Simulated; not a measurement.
**CH3AlLiO (charge -1): molecular dynamics**

Aim: follow the molecule's vibrations and see whether its bonds hold. The start is relaxed first. Runs: 40 steps of 3 fs at constant energy, with velocities drawn for 1000 K; 250 steps of 0.5 fs at constant energy, with velocities drawn for 1000 K. SMILES of the start: [Li][Al]([CH3])[O-].

Method: RKS B3LYP/6-31G.

### 1 The starting structure

Bond lengths: Li1–Al2 2.415 Å, Al2–C3 2.209 Å, Al2–O4 1.599 Å, C3–H5 1.104 Å, C3–H6 1.121 Å, C3–H7 1.104 Å. Angles: Li1–Al2–C3 66.9°, Li1–Al2–O4 171.7°, C3–Al2–O4 121.4°, Al2–C3–H5 115.1°, Al2–C3–H6 111.1°, Al2–C3–H7 115.1°, H5–C3–H6 105.0°, H5–C3–H7 104.6°, H6–C3–H7 105.0°.

Coordinates:

```xyz
7

Li   -1.5330    0.5170    1.4191
Al   -0.9572   -1.0847   -0.2935
C     0.5927    0.4612    0.0050
O    -0.7795   -2.2448   -1.3796
H     0.8100    1.0839   -0.8798
H     0.2896    1.1875    0.8030
H     1.5774    0.0799    0.3258
```

### 2 Relaxing the start

input.yaml reads:

```yaml
crystal:
  periodic: [false, false, false]
  atoms:
    - { symbol: Li, position_ang: [-1.53301, 0.51704, 1.41906] }
    - { symbol: Al, position_ang: [-0.95717, -1.08471, -0.29347] }
    - { symbol: C, position_ang: [0.59269, 0.46121, 0.00499] }
    - { symbol: O, position_ang: [-0.77951, -2.24482, -1.37958] }
    - { symbol: H, position_ang: [0.81002, 1.08391, -0.87983] }
    - { symbol: H, position_ang: [0.28956, 1.18752, 0.803] }
    - { symbol: H, position_ang: [1.57742, 0.07986, 0.32583] }
total_charge: -1
basis:
  gaussian: { orbitals: "6-31G" }
hamiltonian:
  xc: b3lyp
relax:
  f_tol: 0.02
  max_steps: 40
scf:
  lower_state_search: "off"
output:
  orbitals: {}
```

On the command line:

```
$ dft run input.yaml --threads 1 --pin off --max-ram 2048MiB --backend cpu --events-out ev --progress --plain --runs-dir out
```

What it wrote (excerpt; [...] marks lines left out):

```text
Warning: RAYON_NUM_THREADS=1 ignored (pool sized by the plan → 1); use --threads N
[...]
Functional definition: B3LYP
[...]
611 factors; integrals over basis functions are off by at most 1.8e-4 eV
[...]
mean field -9933.68942515 eV, -365.0563530779 hartree, gradient 4.7e-6 eV, S^2 0.000000; 0 other end points of the search recorded, 0 dependent functions left out
[...]
reference -9933.68966821 eV, -365.0563620099 hartree; 17, 17 occupied and 29, 29 virtual orbitals, 611 factors
relax step   1: F+E_penalty+E_count = -9933.68942515 eV  Δ(F+E_penalty+E_count) = +0.000e0 eV  max|allowed force component| = 2.879e0 eV/Å  Δτ_max = 0.0000 Å  (17 SCF iters, accepted)
[...]
relax step   5: F+E_penalty+E_count = -9933.98970294 eV  Δ(F+E_penalty+E_count) = -1.448e-3 eV  max|allowed force component| = 5.751e-2 eV/Å  Δτ_max = 0.0205 Å  (16 SCF iters, accepted)
[...]
relax step   9: F+E_penalty+E_count = -9933.99903202 eV  Δ(F+E_penalty+E_count) = -9.354e-4 eV  max|allowed force component| = 1.746e-1 eV/Å  Δτ_max = 0.0962 Å  (22 SCF iters, accepted)
[...]
relax step  13: F+E_penalty+E_count = -9934.06842820 eV  Δ(F+E_penalty+E_count) = -2.315e-2 eV  max|allowed force component| = 2.274e-1 eV/Å  Δτ_max = 0.1374 Å  (21 SCF iters, accepted)
[...]
relax step  15: F+E_penalty+E_count = -9934.08242068 eV  Δ(F+E_penalty+E_count) = -4.993e-4 eV  max|allowed force component| = 4.986e-2 eV/Å  Δτ_max = 0.0416 Å  (22 SCF iters, accepted)
[...]
relax step  16: F+E_penalty+E_count = -9934.08302113 eV  Δ(F+E_penalty+E_count) = -6.005e-4 eV  max|allowed force component| = 8.270e-3 eV/Å  Δτ_max = 0.0147 Å  (18 SCF iters, accepted)
Total energy: -9934.08325922 eV, -365.0708262129 hartree
Atom 0 at    -0.783451     0.277800     1.723504 Å, force    -0.000446    -0.002709    -0.001776 eV/Å
Atom 1 at    -0.945722    -1.133861    -0.304366 Å, force     0.006551     0.008270     0.002019 eV/Å
Atom 2 at     0.446176     0.493160     0.075210 Å, force    -0.008183    -0.004787     0.003859 eV/Å
Atom 3 at    -0.876977    -1.973118    -1.776613 Å, force    -0.000806    -0.002477    -0.003017 eV/Å
Atom 4 at     1.054323     0.543578    -0.837333 Å, force    -0.002949    -0.003924    -0.000543 eV/Å
Atom 5 at    -0.039001     1.488070     0.197868 Å, force     0.000907     0.004556    -0.002184 eV/Å
Atom 6 at     1.144653     0.304381     0.921730 Å, force     0.004926     0.001071     0.001643 eV/Å
Dipole moment:     0.663330     0.755674     0.147892 e Å
Checks for a lower state left out: stability, starts, cluster_reference, orbital_swaps, neighbouring_geometries, increment
```

It took 28 s on 1 thread of Arm Neoverse V2, shared host; peak memory 0.14 GiB.

The steps of the relaxation:

```csv
step,energy from step 1 (eV),largest force component (eV/Å)
1,0.0000,2.8789
2,-0.2192,1.5366
3,-0.2891,0.4541
4,-0.2988,0.0983
5,-0.3003,0.0575
6x,-0.2886,0.6332
7,-0.3055,0.2054
8,-0.3087,0.3207
9,-0.3096,0.1746
10,-0.3106,0.4459
11,-0.3192,0.5362
12,-0.3559,0.2088
13,-0.3790,0.2274
14,-0.3925,0.0458
15,-0.3930,0.0499
16,-0.3936,0.0083
```

Step 1 is the start. 1 step was tried and not accepted (marked x).

After: Bond lengths: Li1–Al2 2.476 Å, Li1–C3 2.068 Å, Al2–C3 2.175 Å, Al2–O4 1.696 Å, C3–H5 1.098 Å, C3–H6 1.114 Å, C3–H7 1.114 Å. Angles: Li1–Al2–C3 52.3°, Li1–Al2–O4 172.0°, C3–Al2–O4 119.7°, Al2–Li1–C3 56.3°, Li1–C3–Al2 71.4°, Li1–C3–H5 175.5°, Li1–C3–H6 75.3°, Li1–C3–H7 75.5°, Al2–C3–H5 104.1°, Al2–C3–H6 114.1°, Al2–C3–H7 114.0°, H5–C3–H6 107.0°, H5–C3–H7 107.0°, H6–C3–H7 109.9°.

Bonds by distance changed on the way: formed Li1–C3.

### 3 Run 1

40 steps of 3 fs at constant energy, with velocities drawn for 1000 K, from the relaxed start.

input.yaml reads:

```yaml
crystal:
  periodic: [false, false, false]
  atoms:
    - { symbol: Li, position_ang: [-0.783451, 0.2778, 1.723504] }
    - { symbol: Al, position_ang: [-0.945722, -1.133861, -0.304366] }
    - { symbol: C, position_ang: [0.446176, 0.49316, 0.07521] }
    - { symbol: O, position_ang: [-0.876977, -1.973118, -1.776613] }
    - { symbol: H, position_ang: [1.054323, 0.543578, -0.837333] }
    - { symbol: H, position_ang: [-0.039001, 1.48807, 0.197868] }
    - { symbol: H, position_ang: [1.144653, 0.304381, 0.92173] }
total_charge: -1
basis:
  gaussian: { orbitals: "6-31G" }
hamiltonian:
  xc: b3lyp
md:
  timestep: 3.0
  n_steps: 40
  ensemble: nve
  temperature: 1000.0
  initial_velocities: maxwell_boltzmann
  seed: 62328
scf:
  lower_state_search: "off"
```

On the command line:

```
$ dft run input.yaml --threads 1 --pin off --max-ram 2048MiB --backend cpu --events-out ev --progress --plain --runs-dir out
```

What it wrote (excerpt; [...] marks lines left out):

```text
Warning: RAYON_NUM_THREADS=1 ignored (pool sized by the plan → 1); use --threads N
[...]
Functional definition: B3LYP
[...]
610 factors; integrals over basis functions are off by at most 1.7e-4 eV
[...]
mean field -9934.08300614 eV, -365.0708169122 hartree, gradient 2.3e-6 eV, S^2 0.000000; 0 other end points of the search recorded, 0 dependent functions left out
[...]
reference -9934.08324855 eV, -365.0708258209 hartree; 17, 17 occupied and 29, 29 virtual orbitals, 610 factors
md step     0: t =     0.00 fs  T =  1000.0 K  F+E_penalty+E_count = -9934.08300614 eV  E_kin = 0.646300 eV  conserved = -9933.43670614 eV  (17 SCF iters)
[...]
md step    10: t =    30.00 fs  T =   534.5 K  F+E_penalty+E_count = -9933.43659083 eV  E_kin = 0.345449 eV  conserved = -9933.09114155 eV  (21 SCF iters)
[...]
md step    40: t =   120.00 fs  T = 63578.3 K  F+E_penalty+E_count = -9927.57939015 eV  E_kin = 41.090684 eV  conserved = -9886.48870640 eV  (31 SCF iters)
Total energy: -9927.57971251 eV, -364.8318252797 hartree
Atom 0 at    -1.441323    -0.332603     1.642532 Å, force     0.066180    -0.370600    -0.553580 eV/Å
Atom 1 at     0.138636    -1.337807    -0.455627 Å, force    -2.076526    -1.081144    -0.890403 eV/Å
Atom 2 at     1.532257    -2.350039     0.252891 Å, force     1.765826    14.104647     0.431385 eV/Å
Atom 3 at    -1.419625    -1.704151    -1.214876 Å, force     1.229179     1.073418     0.876222 eV/Å
Atom 4 at     1.999753    -1.642768     1.239585 Å, force    -0.748202    -1.994013    -2.857333 eV/Å
Atom 5 at   -30.197026    46.467597    -7.873552 Å, force    -0.000371     0.000609    -0.000058 eV/Å
Atom 6 at     1.532733    -3.217525     0.489493 Å, force    -0.236087   -11.732917     2.993768 eV/Å
Dipole moment:    12.872525   -20.223909     3.943291 e Å
Checks for a lower state left out: stability, starts, cluster_reference, orbital_swaps, neighbouring_geometries, increment
```

Wall time 53 s (1 thread of Arm Neoverse V2, shared host); peak memory 0.089 GiB.

### 4 What the atoms did

The trajectory, every 3 steps (energies from step 0):

```csv
time (fs),T (K),potential energy change (meV/atom),total energy change (meV/atom)
0.0,1000,0.0,0.00
9.0,535,50.2,7.28
18.0,530,67.7,24.26
27.0,625,105.4,70.80
36.0,558,99.1,58.29
45.0,1044,198.6,202.68
54.0,12867,683.9,1779.58
63.0,62637,824.6,6515.39
72.0,61084,969.9,6517.40
81.0,61718,907.9,6513.91
90.0,62559,829.6,6513.26
99.0,61046,969.7,6513.63
108.0,61471,916.9,6500.15
117.0,62873,787.9,6500.59
120.0,63578,929.1,6706.86
```

time (fs), T (K) and a bar:
```
      0.0       1000 
      6.0        652 
      9.0        535 
     15.0        446 
     21.0        532 
     27.0        625 
     30.0        535 
     36.0        558 
     42.0        601 
     48.0        621 
     51.0       1862 #
     57.0      63501 ##############################
     63.0      62637 ##############################
     69.0      62060 #############################
     72.0      61084 #############################
     78.0      60796 #############################
     84.0      62374 #############################
     90.0      62559 ##############################
     93.0      62161 #############################
     99.0      61046 #############################
    105.0      60383 ############################
    111.0      62061 #############################
    114.0      62310 #############################
    120.0      63578 ##############################
```

Bonds that form or break, judged by distance (formed within 1.15 times the sum of covalent radii and held on average over 12 fs, broken when stretched by half; pairs already stretched at the start don't count as bonds):

```
time (fs)    bond   event
     57.0   C3–H6  breaks
     66.0  Li1–C3  breaks
```

On run 1: The temperature runs away to 63578 K: the integration has become unstable, and nothing after that is physical.

### 5 Run 2

250 steps of 0.5 fs at constant energy, with velocities drawn for 1000 K, from the relaxed start.

Edit input.yaml of step 3 so:

```diff
@@ -16,4 +16,4 @@
 md:
-  timestep: 3.0
-  n_steps: 40
+  timestep: 0.5
+  n_steps: 250
   ensemble: nve
@@ -21,3 +21,3 @@
   initial_velocities: maxwell_boltzmann
-  seed: 62328
+  seed: 418346
 scf:
```

On the command line:

```
$ dft run input.yaml --threads 1 --pin off --max-ram 2048MiB --backend cpu --events-out ev --progress --plain --runs-dir out
```

What it wrote (excerpt; [...] marks lines left out):

```text
Warning: RAYON_NUM_THREADS=1 ignored (pool sized by the plan → 1); use --threads N
[...]
Functional definition: B3LYP
[...]
610 factors; integrals over basis functions are off by at most 1.7e-4 eV
[...]
mean field -9934.08300614 eV, -365.0708169122 hartree, gradient 2.3e-6 eV, S^2 0.000000; 0 other end points of the search recorded, 0 dependent functions left out
[...]
reference -9934.08324855 eV, -365.0708258209 hartree; 17, 17 occupied and 29, 29 virtual orbitals, 610 factors
md step     0: t =     0.00 fs  T =  1000.0 K  F+E_penalty+E_count = -9934.08300614 eV  E_kin = 0.646300 eV  conserved = -9933.43670614 eV  (17 SCF iters)
[...]
md step    18: t =     9.00 fs  T =   522.9 K  F+E_penalty+E_count = -9933.77085635 eV  E_kin = 0.337970 eV  conserved = -9933.43288627 eV  (15 SCF iters)
[...]
md step    36: t =    18.00 fs  T =   484.0 K  F+E_penalty+E_count = -9933.74757143 eV  E_kin = 0.312830 eV  conserved = -9933.43474177 eV  (23 SCF iters)
[...]
md step    54: t =    27.00 fs  T =   424.8 K  F+E_penalty+E_count = -9933.71010697 eV  E_kin = 0.274551 eV  conserved = -9933.43555611 eV  (23 SCF iters)
[...]
md step    71: t =    35.50 fs  T =   352.3 K  F+E_penalty+E_count = -9933.66210391 eV  E_kin = 0.227710 eV  conserved = -9933.43439388 eV  (23 SCF iters)
md step    72: t =    36.00 fs  T =   287.0 K  F+E_penalty+E_count = -9933.61898621 eV  E_kin = 0.185506 eV  conserved = -9933.43348015 eV  (23 SCF iters)
```

### 6 The output, continued: dynamics from the start

Output, continued (excerpt; [...] marks lines left out):

```text
md step    73: t =    36.50 fs  T =   248.5 K  F+E_penalty+E_count = -9933.59351811 eV  E_kin = 0.160637 eV  conserved = -9933.43288120 eV  (16 SCF iters)
[...]
md step    97: t =    48.50 fs  T =   219.6 K  F+E_penalty+E_count = -9933.57473165 eV  E_kin = 0.141916 eV  conserved = -9933.43281541 eV  (15 SCF iters)
[...]
md step   121: t =    60.50 fs  T =   308.9 K  F+E_penalty+E_count = -9933.63386932 eV  E_kin = 0.199651 eV  conserved = -9933.43421797 eV  (23 SCF iters)
[...]
md step   145: t =    72.50 fs  T =   637.4 K  F+E_penalty+E_count = -9933.84687238 eV  E_kin = 0.411971 eV  conserved = -9933.43490102 eV  (22 SCF iters)
[...]
md step   168: t =    84.00 fs  T =   761.9 K  F+E_penalty+E_count = -9933.92728400 eV  E_kin = 0.492447 eV  conserved = -9933.43483671 eV  (22 SCF iters)
md step   169: t =    84.50 fs  T =   851.3 K  F+E_penalty+E_count = -9933.98618986 eV  E_kin = 0.550200 eV  conserved = -9933.43599028 eV  (22 SCF iters)
```

### 7 The log goes on: dynamics from the start

Output, continued (excerpt; [...] marks lines left out):

```text
md step   170: t =    85.00 fs  T =   908.6 K  F+E_penalty+E_count = -9934.02356670 eV  E_kin = 0.587241 eV  conserved = -9933.43632522 eV  (22 SCF iters)
[...]
md step   190: t =    95.00 fs  T =   502.4 K  F+E_penalty+E_count = -9933.75692789 eV  E_kin = 0.324727 eV  conserved = -9933.43220058 eV  (15 SCF iters)
[...]
md step   210: t =   105.00 fs  T =   573.0 K  F+E_penalty+E_count = -9933.80585133 eV  E_kin = 0.370357 eV  conserved = -9933.43549394 eV  (23 SCF iters)
[...]
md step   230: t =   115.00 fs  T =   477.4 K  F+E_penalty+E_count = -9933.74345606 eV  E_kin = 0.308565 eV  conserved = -9933.43489065 eV  (23 SCF iters)
[...]
md step   249: t =   124.50 fs  T =   266.9 K  F+E_penalty+E_count = -9933.60641681 eV  E_kin = 0.172501 eV  conserved = -9933.43391555 eV  (16 SCF iters)
[...]
md step   250: t =   125.00 fs  T =   266.4 K  F+E_penalty+E_count = -9933.60592031 eV  E_kin = 0.172162 eV  conserved = -9933.43375838 eV  (16 SCF iters)
Total energy: -9933.60616154 eV, -365.0532931965 hartree
Atom 0 at    -0.976509     0.355887     1.713442 Å, force     0.397461     0.080158    -0.327793 eV/Å
Atom 1 at    -1.034183    -1.192169    -0.185741 Å, force     0.300324     0.019833    -0.537106 eV/Å
Atom 2 at     0.485499     0.349793    -0.122581 Å, force     1.058231     2.081170     0.568190 eV/Å
Atom 3 at    -0.697761    -1.779100    -1.757896 Å, force    -0.353018    -0.341495     0.163771 eV/Å
Atom 4 at     0.399973     0.727589    -1.179089 Å, force    -0.223499    -0.152623     0.680259 eV/Å
Atom 5 at     0.632982     1.389706     0.532693 Å, force    -0.399632    -1.850461    -0.884064 eV/Å
Atom 6 at     1.511003    -0.129289    -0.117603 Å, force    -0.779868     0.163417     0.336743 eV/Å
Dipole moment:     0.548097     0.736258     0.381055 e Å
Checks for a lower state left out: stability, starts, cluster_reference, orbital_swaps, neighbouring_geometries, increment
```

Wall time 5.1 min (1 thread of Arm Neoverse V2, shared host); peak memory 0.086 GiB.

### 8 Frames and traces

One step in 13; energies are changes from step 0:

| time (fs) | T (K) | potential energy change (meV/atom) | total energy change (meV/atom) |
| --- | --- | --- | --- |
| 0.0 | 1000 | 0.0 | 0.00 |
| 6.5 | 741 | 24.2 | 0.26 |
| 13.0 | 540 | 42.9 | 0.39 |
| 19.5 | 282 | 66.8 | 0.54 |
| 26.0 | 281 | 66.8 | 0.47 |
| 32.5 | 395 | 56.2 | 0.32 |
| 39.0 | 438 | 52.0 | 0.14 |
| 45.5 | 443 | 51.6 | 0.14 |
| 52.0 | 328 | 62.4 | 0.33 |
| 58.5 | 329 | 62.3 | 0.32 |
| 65.0 | 283 | 66.7 | 0.46 |
| 71.5 | 492 | 47.5 | 0.60 |
| 78.0 | 591 | 38.2 | 0.50 |
| 84.5 | 851 | 13.8 | 0.10 |
| 91.0 | 813 | 17.6 | 0.26 |
| 97.5 | 757 | 22.5 | 0.11 |
| 104.0 | 680 | 29.7 | 0.11 |
| 110.5 | 409 | 55.0 | 0.43 |
| 117.0 | 402 | 55.5 | 0.31 |
| 123.5 | 288 | 66.1 | 0.38 |
| 125.0 | 266 | 68.2 | 0.42 |

time (fs), T (K) and a bar:
```
      0.0       1000 ##############################
      5.5        849 ########################
     11.0        759 #####################
     16.5        617 ###############
     21.5        419 #######
     27.0        425 #######
     32.5        395 ######
     38.0        350 #####
     43.5        273 #
     49.0        261 #
     54.5        235 
     60.0        257 #
     65.0        283 ##
     70.5        526 ###########
     76.0        615 ###############
     81.5        768 #####################
     87.0        777 #####################
     92.5        834 #######################
     98.0        722 ###################
    103.5        680 #################
    108.5        581 ##############
    114.0        417 #######
    119.5        413 #######
    125.0        266 #
```

Maxima of the velocity power spectrum (cm⁻¹, relative height; resolution about 530 cm⁻¹): 1070 (12), 2940 (56).

### 9 Snapshots as a file

Positions (Å) and forces (eV/Å):

```xyz
7
time_fs=15.5 T=540 dE=0.2991
Li   -0.853    0.062    1.597    0.208    0.621    0.596
Al   -0.920   -1.118   -0.333   -0.022   -0.045   -0.163
C     0.535    0.651    0.123    0.512   -2.189    1.922
O    -0.975   -2.047   -1.733    0.174   -0.110   -0.483
H     1.286    0.598   -0.653    0.348    0.024   -0.279
H     0.074    1.605    0.148   -0.791    1.565   -0.181
H     1.072    0.499    1.165   -0.430    0.134   -1.412
7
time_fs=31.0 T=269 dE=0.4759
Li   -0.862    0.038    1.642    0.258    0.509    0.231
Al   -0.895   -1.110   -0.375   -0.170   -0.522   -0.392
C     0.573    0.712    0.215   -1.005    1.346   -2.792
O    -1.046   -2.127   -1.746    0.367    0.580    0.272
H     1.406    0.643   -0.567   -1.011    0.021    0.738
H     0.028    1.774    0.009    0.981   -1.990    0.518
H     1.093    0.750    1.151    0.579    0.055    1.427
7
time_fs=47.0 T=334 dE=0.4320
Li   -0.778    0.172    1.760    0.040   -0.097   -0.408
Al   -0.886   -1.130   -0.432   -0.204    0.509    1.338
C     0.547    0.726    0.259    0.123   -2.082    1.620
O    -1.069   -2.149   -1.752    0.323   -0.040   -0.568
H     1.328    0.592   -0.439    1.222   -0.174   -0.975
H     0.000    1.580    0.007   -1.146    1.923   -0.319
H     1.036    0.804    1.292   -0.358   -0.039   -0.687
7
time_fs=62.5 T=428 dE=0.3714
Li   -0.701    0.283    1.765   -0.531   -0.303   -0.077
Al   -0.895   -1.126   -0.400   -0.223   -0.433   -0.145
C     0.488    0.642    0.240    1.119    0.977   -0.540
O    -1.039   -2.145   -1.800    0.417    0.988    0.904
H     1.403    0.689   -0.447   -1.113   -0.085    0.574
H    -0.057    1.646    0.142    0.243   -0.773   -0.212
H     0.959    0.703    1.282    0.088   -0.371   -0.504
7
time_fs=78.0 T=591 dE=0.2676
Li   -0.764    0.310    1.728   -0.133   -0.132   -0.059
Al   -0.918   -1.139   -0.355    0.057    0.607    1.006
C     0.491    0.553    0.147   -2.861    1.214   -0.129
O    -0.956   -2.034   -1.766    0.116   -0.282   -0.678
H     1.127    0.668   -0.703    0.632    0.289   -0.765
H    -0.202    1.554    0.271    1.660   -1.820   -0.121
H     1.077    0.292    1.019    0.529    0.124    0.746
7
time_fs=94.0 T=571 dE=0.2810
Li   -0.887    0.287    1.693    0.105    0.129    0.211
Al   -0.941   -1.123   -0.257   -0.093   -0.632   -1.085
C     0.441    0.417    0.008    2.583   -1.735   -1.126
O    -0.851   -1.928   -1.774   -0.143    0.136    0.582
H     0.883    0.702   -0.996   -0.439   -0.674    0.567
H     0.167    1.352    0.351   -1.208    2.786    1.280
H     1.348    0.110    0.634   -0.805   -0.009   -0.429
7
time_fs=109.5 T=540 dE=0.2987
Li   -0.972    0.296    1.705    0.228    0.155   -0.006
Al   -0.978   -1.147   -0.217   -0.323   -0.201    0.168
C     0.476    0.366   -0.092   -1.374    0.805    1.472
O    -0.762   -1.824   -1.743   -0.130   -0.500   -0.531
H     0.441    0.473   -1.155    0.321    0.554   -0.874
H     0.343    1.355    0.451    0.192   -0.496   -0.514
H     1.369   -0.122    0.231    1.085   -0.318    0.286
7
time_fs=125.0 T=266 dE=0.4771
Li   -0.977    0.356    1.713    0.398    0.080   -0.328
Al   -1.034   -1.192   -0.186    0.300    0.020   -0.537
C     0.485    0.350   -0.123    1.058    2.081    0.568
O    -0.698   -1.779   -1.758   -0.353   -0.342    0.164
H     0.400    0.728   -1.179   -0.224   -0.153    0.680
H     0.633    1.390    0.533   -0.400   -1.851   -0.884
H     1.511   -0.129   -0.118   -0.780    0.163    0.337
```

Reading of run 2. The temperature starts at 1000 K and averages 561 K in the second half, where it ranges from 266 to 922 K; a mean near half the start is what vibrations about a minimum give, since they share energy equally between motion and strain. The total energy strays from its start by at most 0.67 meV/atom, 1.4 % of the mean kinetic energy, so a step of 0.5 fs is short enough over this time. No bond forms or breaks.

### 10 Outcome

| quantity | value |
| --- | --- |
| relaxation of the start | 14 moves, 0.394 eV lower |
| run 1: length | 40 steps of 3 fs |
| run 1: temperature, first and last step | 1000 and 63578 K |
| run 1: temperature, second half | mean 61896 K, from 60383 to 63578 K |
| run 1: potential energy, second half | +900 meV/atom from this run's first step |
| run 1: largest change of the total energy | 6706.86 meV/atom |
| run 1: bonds formed or broken | 2 |
| run 2: length | 250 steps of 0.5 fs |
| run 2: temperature, first and last step | 1000 and 266 K |
| run 2: temperature, second half | mean 561 K, from 266 to 922 K |
| run 2: potential energy, second half | +41 meV/atom from this run's first step |
| run 2: largest change of the total energy | 0.67 meV/atom |
| run 2: bonds formed or broken | 0 |

**Reading.** Mean temperatures of the second halves: none that means anything (unstable run), 561 K. Bonds changed in run 1 (an artefact of the unstable or too long step). 125 fs on 7 atoms is far too short and small for converged averages. The nuclei move classically, without zero-point motion, which matters most for hydrogen. In so small a basis the energies are only a sketch.
